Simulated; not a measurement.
# Cr2B3: what a guessed cell relaxes into

Where does this trial cell of Cr2B3 go when cell and atoms are let free?

Program: an electronic-structure code. Level of theory: DFT PBE, scalar-relativistic, plane waves, PAW. These are calculated values, not measurements.

**1. The starting structure**

It takes space group P-6m2 (No. 187, hexagonal). The conventional cell has a = 3.414 Å, b = 3.414 Å, c = 5.098 Å, α = 90.00°, β = 90.00°, γ = 120.00°. Around Cr (site symmetry -6m2) lie 6 B at 1.71 Å. Cr (site symmetry -6m2) is surrounded by 2 Cr at 2.55 Å. Around B (site symmetry mm2) lie 2 B at 1.55 Å and 2 Cr at 1.71 Å.

Structure file:

```cif
data_structure
_symmetry_space_group_name_H-M 'P 1'
_symmetry_Int_Tables_number 1
_cell_length_a 3.4144
_cell_length_b 3.4144
_cell_length_c 5.0983
_cell_angle_alpha 90.000
_cell_angle_beta 90.000
_cell_angle_gamma 120.000
_cell_volume 51.48
loop_
_atom_site_label
_atom_site_type_symbol
_atom_site_fract_x
_atom_site_fract_y
_atom_site_fract_z
_atom_site_occupancy
Cr1 Cr 0.00000 0.00000 0.50000 1
Cr2 Cr 0.00000 0.00000 0.00000 1
B1 B 0.48460 0.51540 0.50000 1
B2 B 0.48460 0.96921 0.50000 1
B3 B 0.03079 0.51540 0.50000 1
```

Recipe of the guess: random cell by space group and Wyckoff sites (P-6m2, No. 187). Its size is a rough estimate.

**2. A first look at the guess**

Contents of input.yaml:

```yaml
crystal:
  lattice:
    - [3.41444729, 0.0, 0.0]
    - [-1.70722364, 2.95699809, 0.0]
    - [0.0, 0.0, 5.09829624]
  atoms:
    - { symbol: Cr, position: [0.0, 0.0, 0.5], spin: 3.0 }
    - { symbol: Cr, position: [0.0, 0.0, 0.0], spin: 3.0 }
    - { symbol: B, position: [0.48460345, 0.51539655, 0.5] }
    - { symbol: B, position: [0.48460345, 0.96920689, 0.5] }
    - { symbol: B, position: [0.03079311, 0.51539655, 0.5] }
basis:
  ecutwfc: 420
kpoints:
  mp_grid: { grid: [6, 6, 4] }
hamiltonian:
  xc: pbe
scf:
  occupations: { method: gaussian, width: 0.1 }
  lower_state_search: "off"
output:
  forces: true
  stress: true
  eigenvalues: true
  populations: true
magnetization:
  spin_polarized: true
```

Started as:

```bash
$ dft run input.yaml --threads 1 --pin off --max-ram 2560MiB --backend cpu --events-out ev --progress --plain --runs-dir out
```

What it wrote, cut to the lines that bear on the results:

```text
[...]
SCF converged after 19 iterations
Magnetization: 3.3555 μB (20.1778 up, 16.8222 down)
Absolute magnetization: 4.8772 μB (∫|ρ↑−ρ↓|, with the PAW one-centre terms)
Spin contamination: 0.6934 ħ² per cell (⟨S²⟩ above its minimum at these occupations)
Per-site moments (μB) at R_I (Å): [(-0.4067121390506906, 0.705230684149316), (3.4785133662457386, 1.0515235995), (-0.007671323871157083, 0.639173487477916), (-0.007671323871157207, 0.6391734874779161), (-0.007671323871157043, 0.639173487477916)]
Free energy (F): -7211.455095 eV
[...]
E sigma→0 (E₀):  -7211.448483 eV
Entropy (-TS):   -0.013223 eV (-2.645 meV/atom)
Fermi energy:    11.967793 eV
[...]
--- Forces (eV/Å), atoms counted from 1 ---
  atom   1  Cr     0.00000000     0.00000000    -0.00000000
  atom   2  Cr    -0.00000000    -0.00000000     0.00000000
  atom   3  B      4.77898134    -2.75914617     0.00000000
  atom   4  B      0.00000000     5.51829233     0.00000000
  atom   5  B     -4.77898134    -2.75914616    -0.00000000
[...]
--- Stress (GPa, compression-positive) ---
      147.012943      -0.000000       0.000000
       -0.000000     147.012943      -0.000000
        0.000000      -0.000000      -8.844290
  P = ⅓ Tr σ = 95.0605 GPa (950.605 kbar)
--- Band table (eV; the first three rows and the last of 42) ---
  k-point 0 ↑: bands = ["-60.7483", "-57.9321", "-32.1352", "-32.1352", "-32.1050", "-29.9051", "-29.9051", "-29.1455", "-1.3615", "4.9473", "6.4189", "7.9734", "8.1795", "8.1795", "9.6837", "10.5853", "10.5853", "10.6429", "10.6429", "11.9196", "11.9196", "13.1462", "13.1462", "16.1317", [...]
--- Löwdin populations: 5 sites ---
  site symbol       q [e]    m [muB]
     0     Cr     13.8501    -0.7164
     1     Cr     13.3702     4.1760
     2      B      3.2047    -0.0425
     3      B      3.2047    -0.0425
     4      B      3.2047    -0.0425
  spilling = 0.004475 (of n_electrons = 37.000000)
```

Wall time 13 s (1 thread of Arm Neoverse V2, shared host); peak memory 0.34 GiB.

By site:

| atom | moment in the atom's sphere (μB) | Löwdin electrons |
| --- | --- | --- |
| Cr1 | -0.41 | 13.85 |
| Cr2 | 3.48 | 13.37 |
| B3 | -0.01 | 3.20 |
| B4 | -0.01 | 3.20 |
| B5 | -0.01 | 3.20 |

The Löwdin counts miss 0.17 of the 37 electrons, which the atomic orbitals do not span, so they are no charges.

From the probe: pressure 95.1 GPa, largest force 5.52 eV/Å, gap on this mesh none (metal). A cheap, loose relaxation comes first.

**3. Rough relaxation on the coarse mesh**

input.yaml, as its differences from that of step 2:

```diff
@@ -27 +27,6 @@
   spin_polarized: true
+relax:
+  adjacent_minimum: "off"
+  f_tol: 0.04
+  max_steps: 70
+  cell: { stress_tol: 0.4 }
```

Started as:

```bash
$ dft run input.yaml --threads 1 --pin off --max-ram 2560MiB --backend cpu --events-out ev --progress --plain --runs-dir out
```

What it wrote:

```text
Warning: RAYON_NUM_THREADS=1 ignored (pool sized by the plan → 1); use --threads N
Engine: dft, aarch64-unknown-linux-gnu
Pseudopotentials: kind: paw
Pseudopotential: Cr, paw, valence charge 14, recommended cutoff 420 eV (normal), Cr.paw
Pseudopotential: B, paw, valence charge 3, recommended cutoff 420 eV (normal), B.paw
Functional definition: PBE
  parameter kappa = 0.804
  parameter beta = 0.06672455060314922
  exchange = pbe_x(kappa = kappa, mu = beta*pi^2/3)
  correlation = pbe_c(beta = beta)
Crystal: 5 atoms, lattice volume = 51.475 Å³
Basis set: ecut = 420 eV, 1025 PW (Γ), exchange–correlation on 48×48×72 points (8 copies of the dense FFT grid, shifted against one another)
Bands: 27, of which v1, the nominal top of the filled ones, is band 19 counted from 1 (18 counted from 0)
Symmetry: 12 space group operations
Space group: P-6m2 (ITA 187), of the structure as read, at distance tolerance 3.7e-5 Å
Magnetic group: BNS 187.209 (UNI 1439), of the structure as read, at distance tolerance 3.7e-5 Å
k-points: 21 of 144 (time reversal used)
Non-local potential: Cr, projectors of the file, l = 0: 3, l = 1: 2, l = 2: 3, l = 3: 1
Non-local potential: B, projectors of the file, l = 0: 2, l = 1: 2, l = 2: 1
PAW form: soft (Blöchl's): semilocal exchange-correlation on the pseudo side does not see the compensation charge
PAW one-centre angular grid: Cr, 590 points (default); XC on 64 Gauss nodes
PAW one-centre angular grid: B, 110 points (default); XC on 64 Gauss nodes
Initial density: superposition of atomic densities (chi_scale 0.1, normalization cell)
Starting moments: Σ|m| = 6 μB on 2 of 5 sites
Initial wavefunctions: pseudopotential atomic-orbital guess
Functional: x = pbe(κ = 0.804, μ = 0.2195149727645171), c = pbe(β = 0.06672455060314922)
SCF iter   1: F=—  HF=-7233.915285 eV  |F-HF|=—  |Δ(HF+E_count)|=         —  Δρ=2.96e-1 (↑2.96e-1 ↓1.69e-1)  dr2=2.11e2  dr2_m=8.27e0  M=0.986 μB ∫|m|=1.403 μB  β_m=0.30  ethr=3.10e-3  ⟨swp⟩=6.0  Hψ=4877  notcnv=0
preconditioner: auto → Kerker (q_TF=auto, 2.582 Å⁻¹)  [metal: Δε(μ)=0.019 eV  Ē_g=11.051 eV  σ=0.100 eV  W_gap=0.11  n_scr=22 (ndim 8)  ℏωp=23.7 eV  f_vac=0.000  D(μ)=2.89/eV (n_scr^D=22)]
spin=Collinear: Kerker preconditioning applied to the charge; magnetization (m = ρ↑ − ρ↓) channel mixes plain (no charge-response kernel on spin).
SCF iter   2: F=—  HF=-7216.904091 eV  |F-HF|=—  |Δ(HF+E_count)|=    1.70e1  Δρ=2.33e-1 (↑2.33e-1 ↓6.65e-2)  dr2=2.84e1  dr2_m=6.71e0  M=5.104 μB ∫|m|=5.132 μB  β_m=0.30  ethr=3.10e-3  ⟨swp⟩=4.0  Hψ=3081  notcnv=0  defer=116
Mixer restart at iter 2: flushing history
spin-set hold released at iteration 2 (the charge has settled, or the pull on large starting moments outlasts its swing): the magnetisation degrees of freedom join the quasi-Newton model from the next iteration; the mixer history was flushed
SCF iter   3: F=—  HF=-7214.596733 eV  |F-HF|=—  |Δ(HF+E_count)|=    2.31e0  Δρ=1.31e-1 (↑1.28e-1 ↓1.31e-1)  dr2=5.58e1  dr2_m=3.30e0  M=2.649 μB ∫|m|=2.970 μB  β_m=0.27  ethr=3.10e-3  ⟨swp⟩=3.5  Hψ=2939  notcnv=0  defer=57
SCF iter   4: F=—  HF=-7212.705136 eV  |F-HF|=—  |Δ(HF+E_count)|=    1.89e0  Δρ=1.18e-1 (↑1.18e-1 ↓4.93e-2)  dr2=6.64e0  dr2_m=2.42e0  M=5.041 μB ∫|m|=5.108 μB  β_m=0.29  ethr=3.10e-3  ⟨swp⟩=3.0  Hψ=2510  notcnv=0  defer=58
SCF iter   5: F=—  HF=-7211.721691 eV  |F-HF|=—  |Δ(HF+E_count)|=   9.83e-1  Δρ=6.35e-2 (↑6.35e-2 ↓3.04e-2)  dr2=2.12e0  dr2_m=7.85e-1  M=4.711 μB ∫|m|=4.822 μB  β_m=0.42  ethr=3.10e-3  ⟨swp⟩=2.6  Hψ=2428  notcnv=0  defer=59
SCF iter   6: F=—  HF=-7211.391928 eV  |F-HF|=—  |Δ(HF+E_count)|=   3.30e-1  Δρ=2.16e-2 (↑1.27e-2 ↓2.16e-2)  dr2=3.14e-1  dr2_m=1.22e-1  M=4.202 μB ∫|m|=4.468 μB  β_m=0.71  ethr=3.10e-3  ⟨swp⟩=2.9  Hψ=2077  notcnv=0  defer=55
SCF iter   7: F=—  HF=-7211.465926 eV  |F-HF|=—  |Δ(HF+E_count)|=   7.40e-2  Δρ=2.62e-2 (↑2.62e-2 ↓5.96e-3)  dr2=3.71e-1  dr2_m=7.82e-2  M=3.873 μB ∫|m|=4.361 μB  β_m=0.69  ethr=8.49e-4  ⟨swp⟩=2.6  Hψ=2100  notcnv=0  defer=68
SCF iter   8: F=—  HF=-7211.423348 eV  |F-HF|=—  |Δ(HF+E_count)|=   4.26e-2  Δρ=8.12e-3 (↑8.12e-3 ↓6.11e-3)  dr2=2.73e-2  dr2_m=1.97e-2  M=3.821 μB ∫|m|=4.503 μB  β_m=0.84  ethr=8.49e-4  ⟨swp⟩=2.0  Hψ=1676  notcnv=0  defer=68
SCF iter   9: F=—  HF=-7211.436791 eV  |F-HF|=—  |Δ(HF+E_count)|=   1.34e-2  Δρ=5.49e-3 (↑5.49e-3 ↓1.91e-3)  dr2=1.70e-2  dr2_m=4.86e-3  M=3.694 μB ∫|m|=4.663 μB  β_m=0.92  ethr=7.38e-5  ⟨swp⟩=2.0  Hψ=1775  notcnv=0  defer=70
SCF iter  10: F=—  HF=-7211.442656 eV  |F-HF|=—  |Δ(HF+E_count)|=   5.87e-3  Δρ=4.50e-3 (↑4.50e-3 ↓2.97e-3)  dr2=1.25e-2  dr2_m=4.90e-3  M=3.582 μB ∫|m|=4.734 μB  β_m=0.54  ethr=4.60e-5  ⟨swp⟩=1.6  Hψ=1341  notcnv=0  defer=70
SCF iter  11: F=—  HF=-7211.454663 eV  |F-HF|=—  |Δ(HF+E_count)|=   1.20e-2  Δρ=3.01e-3 (↑3.01e-3 ↓1.19e-3)  dr2=1.28e-2  dr2_m=1.09e-3  M=3.383 μB ∫|m|=4.872 μB  β_m=0.83  ethr=3.38e-5  ⟨swp⟩=2.1  Hψ=1764  notcnv=0  defer=69
SCF iter  12: F=—  HF=-7211.449675 eV  |F-HF|=—  |Δ(HF+E_count)|=   4.99e-3  Δρ=3.95e-3 (↑2.07e-3 ↓3.95e-3)  dr2=2.70e-3  dr2_m=3.98e-3  M=3.291 μB ∫|m|=4.922 μB  β_m=0.92  ethr=3.38e-5  ⟨swp⟩=2.1  Hψ=1902  notcnv=0  defer=68
SCF iter  13: F=—  HF=-7211.454846 eV  |F-HF|=—  |Δ(HF+E_count)|=   5.17e-3  Δρ=1.24e-3 (↑1.24e-3 ↓1.11e-3)  dr2=1.44e-3  dr2_m=3.92e-4  M=3.377 μB ∫|m|=4.847 μB  β_m=0.90  ethr=7.29e-6  ⟨swp⟩=2.4  Hψ=1955  notcnv=0  defer=69
SCF iter  14: F=—  HF=-7211.455100 eV  |F-HF|=—  |Δ(HF+E_count)|=   2.53e-4  Δρ=2.57e-4 (↑2.57e-4 ↓1.15e-4)  dr2=8.13e-5  dr2_m=4.57e-6  M=3.356 μB ∫|m|=4.877 μB  β_m=0.95  ethr=3.90e-6  ⟨swp⟩=2.2  Hψ=1486  notcnv=0  defer=70
SCF iter  15: F=—  HF=-7211.455070 eV  |F-HF|=—  |Δ(HF+E_count)|=   3.04e-5  Δρ=2.38e-4 (↑1.70e-4 ↓2.38e-4)  dr2=2.64e-5  dr2_m=1.57e-5  M=3.351 μB ∫|m|=4.882 μB  β_m=0.97  ethr=2.20e-7  ⟨swp⟩=2.0  Hψ=1450  notcnv=0  defer=72
SCF iter  16: F=—  HF=-7211.455093 eV  |F-HF|=—  |Δ(HF+E_count)|=   2.31e-5  Δρ=7.08e-5 (↑4.70e-5 ↓7.08e-5)  dr2=5.11e-6  dr2_m=1.04e-6  M=3.354 μB ∫|m|=4.878 μB  β_m=0.90  ethr=7.14e-8  ⟨swp⟩=2.0  Hψ=1458  notcnv=0  defer=72
SCF iter  17: F=—  HF=-7211.455094 eV  |F-HF|=—  |Δ(HF+E_count)|=   1.84e-6  Δρ=1.80e-5 (↑1.80e-5 ↓8.21e-6)  dr2=2.42e-7  dr2_m=5.89e-8  M=3.355 μB ∫|m|=4.877 μB  β_m=0.95  ethr=1.38e-8  ⟨swp⟩=2.0  Hψ=1354  notcnv=0  defer=72
iter 18 did not close the SCF: its close was put off for a magnetic moment that had not settled (scf_convergence_deferred on its scf_iter line)
SCF iter  18: F=-7211.455095 eV  HF=-7211.455095 eV  |F-HF|=4.28e-8  |Δ(HF+E_count)|=   1.05e-7  Δρ=1.61e-5 (↑1.61e-5 ↓6.61e-6)  dr2=8.96e-8  dr2_m=5.51e-8  M=3.356 μB ∫|m|=4.876 μB  β_m=0.83  ethr=2.70e-10  ⟨swp⟩=10.3  Hψ=5546  notcnv=0
SCF iter  19: F=-7211.455095 eV  HF=-7211.455095 eV  |F-HF|=1.40e-8  |Δ(HF+E_count)|=   5.90e-8  Δρ=4.68e-6 (↑4.68e-6 ↓1.66e-6)  dr2=1.83e-8  dr2_m=3.00e-9  M=3.356 μB ∫|m|=4.876 μB  ethr=2.42e-10  ⟨swp⟩=2.2  Hψ=3603  notcnv=0
SCF 1 converged in 19 iterations: F = -7211.455095 eV  dr2 = 1.83e-8
relax step   1: F+E_penalty+E_count = -7211.45509460 eV  Δ(F+E_penalty+E_count) = +0.000e0 eV  max|allowed force component| = 5.518e0 eV/Å  Δτ_max = 0.0000 Å  P = +95.061 GPa  Ω = 51.475 Å³  (19 SCF iters, dr2 threshold 1.00e-7 eV, accepted)
[... from here on, the SCF cycles and remarks between the steps are left out ...]
relax step   2: F+E_penalty+E_count = -7215.34753170 eV  Δ(F+E_penalty+E_count) = -3.892e0 eV  max|allowed force component| = 3.408e0 eV/Å  Δτ_max = 0.0131 Å  P = +54.895 GPa  Ω = 55.998 Å³  energy of the carried Pulay correction = -5.676e-3 eV  (12 SCF iters, dr2 threshold 5.00e-7 eV, accepted)
relax step   3: F+E_penalty+E_count = -7217.68318778 eV  Δ(F+E_penalty+E_count) = -2.336e0 eV  max|allowed force component| = 1.507e0 eV/Å  Δτ_max = 0.0257 Å  P = +24.573 GPa  Ω = 60.409 Å³  energy of the carried Pulay correction = -1.077e-2 eV  (11 SCF iters, dr2 threshold 5.00e-7 eV, accepted)
relax step   4: F+E_penalty+E_count = -7218.71294180 eV  Δ(F+E_penalty+E_count) = -1.030e0 eV  max|allowed force component| = 5.147e-1 eV/Å  Δτ_max = 0.0223 Å  P = +5.864 GPa  Ω = 62.282 Å³  energy of the carried Pulay correction = -1.282e-2 eV  (13 SCF iters, dr2 threshold 5.00e-7 eV, accepted)
relax step   5: F+E_penalty+E_count = -7218.87741415 eV  Δ(F+E_penalty+E_count) = -1.645e-1 eV  max|allowed force component| = 6.159e-3 eV/Å  Δτ_max = 0.0295 Å  P = -2.610 GPa  Ω = 63.099 Å³  energy of the carried Pulay correction = -1.369e-2 eV  (11 SCF iters, dr2 threshold 5.00e-7 eV, accepted)
relax step   6: F+E_penalty+E_count = -7218.89289999 eV  Δ(F+E_penalty+E_count) = -1.549e-2 eV  max|allowed force component| = 1.354e-2 eV/Å  Δτ_max = 0.0006 Å  P = +1.434 GPa  Ω = 60.054 Å³  energy of the carried Pulay correction = -1.038e-2 eV  (12 SCF iters, dr2 threshold 5.00e-7 eV, accepted)
relax step   7: F+E_penalty+E_count = -7218.90107323 eV  Δ(F+E_penalty+E_count) = -8.173e-3 eV  max|allowed force component| = 1.260e-2 eV/Å  Δτ_max = 0.0001 Å  P = -0.295 GPa  Ω = 61.355 Å³  energy of the carried Pulay correction = -1.181e-2 eV  (8 SCF iters, dr2 threshold 5.00e-7 eV, accepted)
relax step   8: F+E_penalty+E_count = -7218.90172112 eV  Δ(F+E_penalty+E_count) = -6.479e-4 eV  max|allowed force component| = 7.177e-4 eV/Å  Δτ_max = 0.0010 Å  P = -0.001 GPa  Ω = 61.130 Å³  energy of the carried Pulay correction = -1.157e-2 eV  (7 SCF iters, dr2 threshold 5.00e-7 eV, accepted)
relax step   9: F+E_penalty+E_count = -7219.06961580 eV  Δ(F+E_penalty+E_count) = -1.679e-1 eV  max|allowed force component| = 6.851e-4 eV/Å  Δτ_max = 0.0000 Å  P = +3.452 GPa  Ω = 61.130 Å³  stress off target by 4.97e0 GPa  SCF on the basis re-selected at this cell (its energy is not comparable with the rows above)  (9 SCF iters)
relax step  10: F+E_penalty+E_count = -7219.08562911 eV  Δ(F+E_penalty+E_count) = -1.601e-2 eV  max|allowed force component| = 3.355e-3 eV/Å  Δτ_max = 0.0002 Å  P = +0.645 GPa  Ω = 62.092 Å³  energy of the carried Pulay correction = -9.701e-4 eV  (8 SCF iters, dr2 threshold 5.00e-7 eV, accepted)
relax step  11: F+E_penalty+E_count = -7219.08608261 eV  Δ(F+E_penalty+E_count) = -4.535e-4 eV  max|allowed force component| = 7.498e-4 eV/Å  Δτ_max = 0.0002 Å  P = -0.007 GPa  Ω = 62.308 Å³  energy of the carried Pulay correction = -1.209e-3 eV  (7 SCF iters, dr2 threshold 5.00e-7 eV, accepted)
relax step  12: F+E_penalty+E_count = -7219.08718855 eV  Δ(F+E_penalty+E_count) = -1.106e-3 eV  max|allowed force component| = 7.560e-4 eV/Å  Δτ_max = 0.0000 Å  P = -0.022 GPa  Ω = 62.308 Å³  stress off target by 2.96e-2 GPa  SCF on the basis re-selected at this cell (its energy is not comparable with the rows above)  (7 SCF iters)
basis re-selected at this cell: Δ(F+E_penalty+E_count) = -1.106e-3 eV, ΔP = -0.015 GPa vs the last step (what re-selecting the basis moved, of the pressure what is left beyond the Pulay correction that the steps carried, after the strain that the cell walked since its last selection, with what the two solves' SCF thresholds leave and, on support functions, any second-order correction that the steps lacked; it is no measure of the basis error at this ecutwfc). This SCF's stress stands 2.96e-2 GPa from its target on what of the cell is left free (relax.cell.stress_tol is 4.00e-1 GPa) and its largest allowed force component is 7.56e-4 eV/Å (relax.f_tol is 4.00e-2 eV/Å): within both
SCF converged after 7 iterations
Magnetization: 2.5402 μB (19.7701 up, 17.2299 down)
Absolute magnetization: 4.4004 μB (∫|ρ↑−ρ↓|, with the PAW one-centre terms)
Spin contamination: 0.7067 ħ² per cell (⟨S²⟩ above its minimum at these occupations)
Per-site moments (μB) at R_I (Å): [(-0.6632589159204073, 0.8289045688509366), (2.8150060532123033, 0.9187253050679571), (-0.012734097922230124, 0.8288467547687589), (-0.012734097922229883, 0.8288467547687589), (-0.01273409792223024, 0.8288467547687589)]
Free energy (F): -7219.087189 eV
Harris-Foulkes:  -7219.087189 eV  (|F-HF|=1.54e-9)
Internal energy: -7219.079656 eV  (E = F + TS)
E sigma→0 (E₀):  -7219.083422 eV
Entropy (-TS):   -0.007532 eV (-1.506 meV/atom)
Fermi energy:    9.613042 eV
--- Per-component energies (eV) ---
  E_band       = -516.128869
  E_kinetic    = 823.960407
  E_local      = -4227.504382  (includes V_loc(G=0)·N_el)
  E_nonlocal   = 202.699709
  E_hartree    = 1824.011280
  E_xc         = -371.141467
  E_vxc        = -464.684545  (∫ρ·V_xc dr)
  E_paw        = -2633.074229  (= ΣΔE_a)
  E_vpaw       = -498.623260  (= ΣTr[D̂ρ^β])
  E_aug_tail   = 0.000796  (compensation charges beyond the density's cutoff)
  E_ewald      = -2838.031771
  E_smearing   = -0.007532  (= −TS)
  E_closure    = -0.000000  (closes the sum)
  Σ components = -7219.087189   (vs F -7219.087189, Δ=0.00e0)
--- Forces (eV/Å), atoms counted from 1 ---
  atom   1  Cr     0.00000000     0.00000000     0.00000000
  atom   2  Cr    -0.00000000    -0.00000000     0.00000000
  atom   3  B     -0.00065475     0.00037802     0.00000000
  atom   4  B     -0.00000000    -0.00075604    -0.00000000
  atom   5  B      0.00065475     0.00037802     0.00000000
  max |Σ_I F_I| component: 1.08e-19 eV/Å
--- Stress (GPa, compression-positive) ---
       -0.029627       0.000000      -0.000000
       -0.000000      -0.029627       0.000000
       -0.000000       0.000000      -0.007153
  P = ⅓ Tr σ = -0.0221 GPa (-0.221 kbar)
--- Band table (eV; the first three rows and the last of 42) ---
  k-point 0 ↑: bands = ["-63.1212", "-60.8869", "-34.7921", "-34.4563", "-34.4563", "-32.4148", "-32.4148", "-32.0587", "-1.9808", "4.5466", "5.9693", "5.9693", "6.2663", "6.4098", "7.2226", "7.2226", "7.6241", "7.6241", "7.9507", "8.7380", "8.7380", "11.5137", "11.5137", "14.2066", "14.2066", "14.5316", "15.2382"]
[... 3 lines left out ...]
--- Relaxed structure (10 steps of the walk, 10 accepted, 2 SCFs on fresh bases) ---
  F+E_penalty+E_count = -7219.08718855 eV   max|allowed force component| = 7.560e-4 eV/Å   (the final SCF, on the basis selected at the relaxed cell)
  cell:  # Å, volume = 62.3080 Å³
    - [4.018931239655211, -3.3978134461139114e-9, 3.206119173679733e-18]
    - [-2.0094656168850125, 3.480496551303205, -1.6030595844924032e-18]
    - [4.7872302449625435e-18, -4.1793210354580564e-33, 4.45442572154161]
  atoms:
    - { symbol: Cr, position: [5.468753059381764e-17, 4.423475945954765e-17, 0.5] }
    - { symbol: Cr, position: [5.4687530593817655e-17, 4.423475945954765e-17, 1.0387894946914114e-34] }
    - { symbol: B, position: [0.500011624460432, 0.4999883755395679, 0.5] }
    - { symbol: B, position: [0.5000116244604322, 1.000023248920864, 0.5] }
    - { symbol: B, position: [-2.324892086394474e-5, 0.49998837553956793, 0.5] }
--- Löwdin populations: 5 sites ---
  site symbol       q [e]    m [muB]
     0     Cr     13.7123    -0.9157
     1     Cr     13.2699     3.5357
     2      B      3.2964    -0.0300
     3      B      3.2964    -0.0300
     4      B      3.2964    -0.0300
  spilling = 0.003475 (of n_electrons = 37.000000)
```

Run time: 94 s. Hardware: 1 thread of Arm Neoverse V2, shared host; peak memory 0.37 GiB.

Step by step:

```
step  energy from step 1 (eV/cell)  largest force component (eV/Å)  pressure (GPa)  volume (Å³)
   1                        0.0000                          5.5183           95.06        51.48
   2                       -3.8924                          3.4081           54.90        56.00
   3                       -6.2281                          1.5067           24.57        60.41
   4                       -7.2578                          0.5147            5.86        62.28
   5                       -7.4223                          0.0062           -2.61        63.10
   6                       -7.4378                          0.0135            1.43        60.05
   7                       -7.4460                          0.0126           -0.30        61.35
   8                       -7.4466                          0.0007            0.00        61.13
   9                       -7.6145                          0.0007            3.45        61.13
  10                       -7.6305                          0.0034            0.65        62.09
  11                       -7.6310                          0.0008           -0.01        62.31
  12                       -7.6321                          0.0008           -0.02        62.31
```

Step 1 is the start. Steps 9, 12 each repeat the geometry before them on a plane-wave basis chosen anew, so the energy can jump there without any move.

|  | before | after | change |
| --- | --- | --- | --- |
| a (Å) | 3.414 | 4.019 | +17.7 % |
| b (Å) | 3.414 | 4.019 | +17.7 % |
| c (Å) | 5.098 | 4.454 | -12.6 % |
| volume (Å³/atom) | 10.30 | 12.46 | +21.0 % |
| shortest distance (Å) | 1.550 | 2.009 | +29.7 % |
| space group (0.01 Å) | P-6m2 | P6/mmm | changed |

By site:

| atom | moment in the atom's sphere (μB) | Löwdin electrons |
| --- | --- | --- |
| Cr1 | -0.66 | 13.71 |
| Cr2 | 2.82 | 13.27 |
| B3 | -0.01 | 3.30 |
| B4 | -0.01 | 3.30 |
| B5 | -0.01 | 3.30 |

[end of part 1 of 2]
